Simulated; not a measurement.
# Rb2Re: from a guess to a relaxed structure, part 4 of 4

The task: take a trial cell of Rb2Re to zero force and stress.

DFT PBE, scalar-relativistic, plane waves, PAW.

## Step 7: What came out

What follows sums up all 4 parts. Changes of volume or cell count from the first structure of part 1.

```
                              quantity                                                                        value
symmetry at the end (tolerance 0.05 Å)                                                  space group P-3m1 (No. 164)
                     conventional cell  a = 3.140 Å, b = 3.140 Å, c = 10.430 Å, α = 90.00°, β = 90.00°, γ = 120.00°
                                volume                                                                29.69 Å³/atom
              energy over the elements                                                                +1.83 eV/atom
                       gap on the mesh                                                                 none (metal)
```

What this shows: The space group P-3m1 (No. 164) is kept, and the volume per atom shrinks by 8.4 % from the first guess. With a positive formation energy it can't be a ground state. No finished test with a distortion of lower symmetry is shown, so the end may be a saddle point. Spin-orbit coupling is left out for Re. Other magnetic orders were not searched.

Timing: 5 of the runs behind this (inputs of 3 atoms) took 3.2 s to 3 min of wall time each (median 47 s), on one thread of Arm Neoverse V2. Of these: PBE single point (2 runs), 3.2 to 6.1 s each; PBE cell relaxation (2 runs), 47 to 87 s each. Each time covers all that its run computed. The hosts were shared, so the times are rough. The program was a development build.
